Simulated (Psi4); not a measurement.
# SnF4 (SMILES [F][Sn]([F])([F])[F]): MP2/def2-SVPD (density fitting, core potential, density fitting for correlation, sweep point 2), part 2 of 2

Psi4 1.11. The steps go on from the part before.

## (3) The doublet anion, same level

f4sn.py

```python
import psi4

psi4.set_memory('1600 MB')
psi4.set_num_threads(1)
psi4.core.set_output_file('psi4.out', False)

geom = psi4.geometry("""
-1 2
F      0.24623131    -1.64670734     3.13070927
Sn     0.01870829    -0.02777897    -0.01568473
F     -2.42905396     2.53223301     0.14758761
F     -0.90253320    -2.38823588    -2.49595027
F      3.16056694     1.39121637    -0.84508552
units au
symmetry c1
""")

psi4.set_options(dict(reference='uhf', puream=True, scf_type='df', num_frozen_docc=8, maxiter=100))

energy_value = psi4.energy('mp2/def2-SVPD', molecule=geom)
print(f'mp2/def2-SVPD energy: {energy_value:.10f} Eh')
```

Command:

```console
python f4sn.py
```

psi4.out:

```text
=> Loading Basis Set <=

    Name: DEF2-SVPD
    Role: ORBITAL
    Keyword: BASIS

    !!!  WARNING: ECP capability is in beta. Please check occupations closely.  !!!

         ---------------------------------------------------------
                                   SCF
                              UHF Reference
                        1 Threads,   1525 MiB Core
         ---------------------------------------------------------

  ==> Geometry <==

    Molecular point group: c1
    Full point group: C1

    Geometry (in Bohr), charge = -1, multiplicity = 2:

       Center              X                  Y                   Z               Mass
    ------------   -----------------  -----------------  -----------------  -----------------
         F            0.227486367525    -1.618891714615     3.146393999030    18.998403162730
         SN          -0.000036652475     0.000036655385    -0.000000000970   119.902201630000
         F           -2.447798902475     2.560048635385     0.163272339030    18.998403162730
         F           -0.921278142475    -2.360420254615    -2.480265540970    18.998403162730
         F            3.141821997525     1.419031995385    -0.829400790970    18.998403162730

  Running in c1 symmetry.

  Rotational constants: A =      0.09453  B =      0.09450  C =      0.09450 [cm^-1]
  Rotational constants: A =   2834.04370  B =   2833.17402  C =   2833.10260 [MHz]
  Nuclear repulsion =  307.301543268567912

  Charge       = -1
  Multiplicity = 2
  Electrons    = 59
  Nalpha       = 30
  Nbeta        = 29

  ==> Algorithm <==

  SCF Algorithm Type is DF.
  DIIS enabled.
  MOM disabled.
  Fractional occupation disabled.
  Guess Type is SAD.
  Energy threshold   = 1.00e-08
  Density threshold  = 1.00e-08
  Integral threshold = 1.00e-12

  ==> Primary Basis <==

  Basis Set: DEF2-SVPD
    Blend: DEF2-SVPD
    Number of shells: 48
    Number of basis functions: 124
    Number of Cartesian functions: 135
    Spherical Harmonics?: true
    Max angular momentum: 2

  Core potential: DEF2-SVPD
    Number of shells: 4
    Number of ECP primitives: 18
    Number of ECP core electrons: 28
    Max angular momentum: 3

   => Loading Basis Set <=

    Name: (DEF2-SVPD AUX)
    Role: JKFIT
    Keyword: DF_BASIS_SCF

  ==> Integral Setup <==

  DFHelper Memory: AOs need 0.065 GiB; user supplied 1.118 GiB.
  SCF_SUBTYPE=INCORE selected. In-core MEM_DF algorithm will be used.
  Using in-core AOs.

  ==> MemDFJK: Density-Fitted J/K Matrices <==

    J tasked:                   Yes
    K tasked:                   Yes
    wK tasked:                   No
    Memory [MiB]:              1144
    Algorithm:                 Core
    Schwarz Cutoff:           1E-12
    Mask sparsity (%):       1.4828
    Fitting Condition:        1E-10

   => Auxiliary Basis Set <=

  Basis Set: (DEF2-SVPD AUX)
    Blend: DEF2-UNIVERSAL-JKFIT
    Number of shells: 146
    Number of basis functions: 526
    Number of Cartesian functions: 681
    Spherical Harmonics?: true
    Max angular momentum: 5

  Minimum eigenvalue in the overlap matrix is 7.8950856504E-04.
  Reciprocal condition number of the overlap matrix is 1.1931932552E-04.
    Using symmetric orthogonalization.

  ==> Pre-Iterations <==

  SCF Guess: Superposition of Atomic Densities via on-the-fly atomic UHF (no occupation information).

   -------------------------
    Irrep   Nso     Nmo
   -------------------------
     A        124     124
   -------------------------
    Total     124     124
   -------------------------

  ==> Iterations <==

                           Total Energy        Delta E     RMS |[F,P]|

   @DF-UHF iter SAD:  -608.21453360847261   -6.08215e+02   0.00000e+00
   @DF-UHF iter   1:  -610.69022913620825   -2.47570e+00   6.47779e-03 DIIS/ADIIS
   @DF-UHF iter   2:  -610.82660769160145   -1.36379e-01   4.42611e-03 DIIS/ADIIS
   @DF-UHF iter   3:  -610.91490921599552   -8.83015e-02   3.04217e-04 DIIS/ADIIS
   @DF-UHF iter   4:  -610.91590750755608   -9.98292e-04   1.20245e-04 DIIS/ADIIS
   @DF-UHF iter   5:  -610.91636391744146   -4.56410e-04   4.54146e-05 DIIS
   @DF-UHF iter   6:  -610.91647177239008   -1.07855e-04   1.54883e-05 DIIS
   @DF-UHF iter   7:  -610.91648316042642   -1.13880e-05   7.75259e-06 DIIS
   @DF-UHF iter   8:  -610.91648487292059   -1.71249e-06   2.73727e-06 DIIS
   @DF-UHF iter   9:  -610.91648518223315   -3.09313e-07   8.49535e-07 DIIS
   @DF-UHF iter  10:  -610.91648521471234   -3.24792e-08   2.69317e-07 DIIS
   @DF-UHF iter  11:  -610.91648521708601   -2.37367e-09   9.26306e-08 DIIS
   @DF-UHF iter  12:  -610.91648521728439   -1.98384e-10   2.83894e-08 DIIS
   @DF-UHF iter  13:  -610.91648521730133   -1.69393e-11   8.03523e-09 DIIS
  Energy and wave function converged.

  ==> Post-Iterations <==

   @Spin Contamination Metric:   5.335622099E-03
   @S^2 Expected:                7.500000000E-01
   @S^2 Observed:                7.553356221E-01
   @S   Expected:                5.000000000E-01
   @S   Observed:                5.000000000E-01

    Orbital Energies [Eh]
    ---------------------

    Alpha Occupied:

       1A    -26.081272     2A    -26.081269     3A    -26.081264
       4A    -26.081241     5A     -5.729680     6A     -3.918559
       7A     -3.918559     8A     -3.918555     9A     -1.364908
      10A     -1.364901    11A     -1.364887    12A     -1.357064
      13A     -1.187034    14A     -1.187031    15A     -1.168105
      16A     -1.168093    17A     -1.168092    18A     -0.581593
      19A     -0.494678    20A     -0.494661    21A     -0.494657
      22A     -0.447597    23A     -0.447585    24A     -0.442888
      25A     -0.442879    26A     -0.442877    27A     -0.437005
      28A     -0.437000    29A     -0.436997    30A     -0.036273

    Alpha Virtual:

      31A      0.246217    32A      0.272715    33A      0.272718
      34A      0.272740    35A      0.302513    36A      0.302519
      37A      0.302525    38A      0.320401    39A      0.320408
      40A      0.386370    41A      0.430507    42A      0.430514
      43A      0.430599    44A      0.469720    45A      0.469746
      46A      0.469752    47A      0.483975    48A      0.483978
      49A      0.483979    50A      0.572975    51A      0.573023
      52A      0.609692    53A      0.654702    54A      0.654706
      55A      0.654758    56A      0.708239    57A      0.708270
      58A      0.708273    59A      0.773192    60A      0.773229
      61A      0.779032    62A      0.884359    63A      0.884376
      64A      0.884379    65A      0.930024    66A      0.930029
      67A      0.930127    68A      0.990439    69A      0.990547
      70A      1.077039    71A      1.077043    72A      1.077070
      73A      1.164455    74A      1.164582    75A      1.164598
      76A      1.190687    77A      1.190776    78A      1.190784
      79A      1.203197    80A      1.300291    81A      1.300301
      82A      1.300312    83A      1.348359    84A      1.348361
      85A      1.854087    86A      1.854091    87A      1.854093
      88A      1.975794    89A      1.975884    90A      1.975912
      91A      2.220866    92A      2.221046    93A      2.296929
      94A      2.341658    95A      2.341677    96A      2.341679
      97A      2.445386    98A      2.536281    99A      2.536310
     100A      2.536636   101A      3.881089   102A      3.881113
     103A      3.908433   104A      3.908436   105A      3.908441
     106A      3.916273   107A      3.916275   108A      3.916312
     109A      3.933035   110A      3.938402   111A      3.938444
     112A      3.953025   113A      3.953027   114A      3.953046
     115A      4.020979   116A      4.021033   117A      4.021042
     118A      4.050275   119A      4.050290   120A      4.050291
     121A     16.772511   122A     16.772568   123A     16.773494
     124A     53.244033

    Beta Occupied:

       1A    -26.074394     2A    -26.074390     3A    -26.074385
       4A    -26.074357     5A     -5.721934     6A     -3.915448
       7A     -3.915447     8A     -3.915447     9A     -1.346318
      10A     -1.346313    11A     -1.346298    12A     -1.336793
      13A     -1.182013    14A     -1.182011    15A     -1.162223
      16A     -1.162210    17A     -1.162210    18A     -0.550244
      19A     -0.473201    20A     -0.473184    21A     -0.473182
      22A     -0.443836    23A     -0.443826    24A     -0.433771
      25A     -0.433765    26A     -0.433763    27A     -0.421728
      28A     -0.421716    29A     -0.421714

    Beta Virtual:

      30A      0.197383    31A      0.289544    32A      0.289545
      33A      0.289548    34A      0.313493    35A      0.313498
      36A      0.313502    37A      0.313894    38A      0.325232
      39A      0.325243    40A      0.391086    41A      0.455600
      42A      0.455605    43A      0.455676    44A      0.477737
      45A      0.477750    46A      0.477757    47A      0.487698
      48A      0.487701    49A      0.487701    50A      0.577257
      51A      0.577306    52A      0.629327    53A      0.670590
      54A      0.670593    55A      0.670642    56A      0.715128
      57A      0.715155    58A      0.715157    59A      0.781664
      60A      0.781691    61A      0.784681    62A      0.891970
      63A      0.891990    64A      0.891993    65A      0.933050
      66A      0.933055    67A      0.933152    68A      0.992983
      69A      0.993090    70A      1.087843    71A      1.087845
      72A      1.087881    73A      1.166031    74A      1.166157
      75A      1.166173    76A      1.198711    77A      1.198798
      78A      1.198806    79A      1.211006    80A      1.308963
      81A      1.308975    82A      1.308985    83A      1.354726
      84A      1.354726    85A      1.857597    86A      1.857601
      87A      1.857603    88A      1.980412    89A      1.980500
      90A      1.980528    91A      2.224657    92A      2.224837
      93A      2.298773    94A      2.343957    95A      2.343976
      96A      2.343979    97A      2.471790    98A      2.558108
      99A      2.558139   100A      2.558461   101A      3.888284
     102A      3.888309   103A      3.914759   104A      3.914761
     105A      3.914766   106A      3.919402   107A      3.919405
     108A      3.919439   109A      3.942141   110A      3.942181
     111A      3.944910   112A      3.958973   113A      3.958975
     114A      3.958994   115A      4.028561   116A      4.028614
     117A      4.028621   118A      4.060227   119A      4.060240
     120A      4.060241   121A     16.778444   122A     16.778501
     123A     16.779424   124A     53.247809

    Final Occupation by Irrep:
              A
    DOCC [    29 ]
    SOCC [     1 ]
    NA   [    30 ]
    NB   [    29 ]

  @DF-UHF Final Energy:  -610.91648521730133

   => Energetics <=

    Nuclear Repulsion Energy =            307.3015432685679116
    One-Electron Energy =               -1559.2427345841933857
    Two-Electron Energy =                 641.0247060983241454
    Total Energy =                       -610.9164852173013287

  UHF NO Occupations:
  HONO-2 :   28  A 1.9992399
  HONO-1 :   29  A 1.9992396
  HONO-0 :   30  A 1.0000000
  LUNO+0 :   31  A 0.0007604
  LUNO+1 :   32  A 0.0007601
  LUNO+2 :   33  A 0.0007600
  LUNO+3 :   34  A 0.0001036

Computation Completed

Properties will be evaluated at   0.000000,   0.000000,   0.000000 [a0]

Properties computed using the SCF density matrix

 Multipole Moments:

 ------------------------------------------------------------------------------------
     Multipole            Electronic (a.u.)      Nuclear  (a.u.)        Total (a.u.)
 ------------------------------------------------------------------------------------

 L = 1.  Multiply by 2.5417464519 to convert [e a0] to [Debye]
 Dipole X            :         -0.0014021            0.0012755           -0.0001266
 Dipole Y            :          0.0012387           -0.0012756           -0.0000369
 Dipole Z            :         -0.0000396            0.0000000           -0.0000395
 Magnitude           :                                                    0.0001377

 ------------------------------------------------------------------------------------

	total time  =          3 seconds =       0.05 minutes

  //>>>>>>>>>>>>>>>>>>>>>>>>>>>>>>>>>>>//
  //               DFMP2               //
  //<<<<<<<<<<<<<<<<<<<<<<<<<<<<<<<<<<<//

   => Loading Basis Set <=

    Name: (DEF2-SVPD AUX)
    Role: RIFIT
    Keyword: DF_BASIS_MP2

	 --------------------------------------------------------
	                          DF-MP2
	      2nd-Order Density-Fitted Moller-Plesset Theory
	              UMP2 Wavefunction,   1 Threads

	 --------------------------------------------------------

	 --------------------------------------------------------
	                 NBF =   124, NAUX =   386
	 --------------------------------------------------------
	   CLASS    FOCC     OCC    AOCC    AVIR     VIR    FVIR
	   ALPHA       8      30      22      94      94       0
	    BETA       8      29      21      95      95       0
	 --------------------------------------------------------

	-----------------------------------------------------------
	 ==================> DF-MP2 Energies <====================
	-----------------------------------------------------------
	 Reference Energy          =    -610.9164852173013287 [Eh]
	 Singles Energy            =      -0.0000000000000000 [Eh]
	 Same-Spin Energy          =      -0.2698834960408118 [Eh]
	 Opposite-Spin Energy      =      -0.6644880901709322 [Eh]
	 Correlation Energy        =      -0.9343715862117441 [Eh]
	 Total Energy              =    -611.8508568035131248 [Eh]
	-----------------------------------------------------------
	 ================> DF-SCS-MP2 Energies <==================
	-----------------------------------------------------------
	 SCS Same-Spin Scale       =       0.3333333333333333 [-]
	 SCS Opposite-Spin Scale   =       1.2000000000000000 [-]
	 SCS Same-Spin Energy      =      -0.0899611653469373 [Eh]
	 SCS Opposite-Spin Energy  =      -0.7973857082051187 [Eh]
	 SCS Correlation Energy    =      -0.8873468735520560 [Eh]
	 SCS Total Energy          =    -611.8038320908533478 [Eh]
	-----------------------------------------------------------

	total time  =          1 seconds =       0.02 minutes
```

On the terminal:

```text
mp2/def2-SVPD energy: -611.8508568035 Eh
```

Run time: 4.8 s. Hardware: 1 thread of Intel Xeon Platinum 8375C at 2.90GHz (Ice Lake), shared host; peak memory 0.27 GiB.

## (4) Summary of results

What follows sums up all 2 parts.

At MP2/def2-SVPD (density fitting, core potential, density fitting for correlation, sweep point 2), 8 core orbitals frozen:

| quantity | value |
| --- | --- |
| singlet SnF4: total energy | -611.81348 Eh |
| singlet SnF4: HOMO energy (Hartree–Fock orbitals) | -17.97 eV |
| singlet SnF4: LUMO energy (Hartree–Fock orbitals) | -0.01 eV |
| singlet SnF4: HOMO–LUMO gap (Hartree–Fock orbitals) | 17.96 eV |
| singlet SnF4: correlation energy (8 core orbitals frozen) | -913.5 mEh |
| doublet anion: total energy | -611.85086 Eh |
| doublet anion: HOMO energy (Hartree–Fock orbitals) (highest over α and β) | -0.99 eV |
| doublet anion: LUMO energy (Hartree–Fock orbitals) (lowest over α and β) | 5.37 eV |
| doublet anion: correlation energy (8 core orbitals frozen) | -934.4 mEh |
| doublet anion: ⟨S²⟩ of the reference determinant | 0.755 |
| vertical electron affinity (to the doublet anion) | 1.017 eV |

**Reading.** At fixed nuclei the extra electron is bound by 1.02 eV (98 kJ/mol).
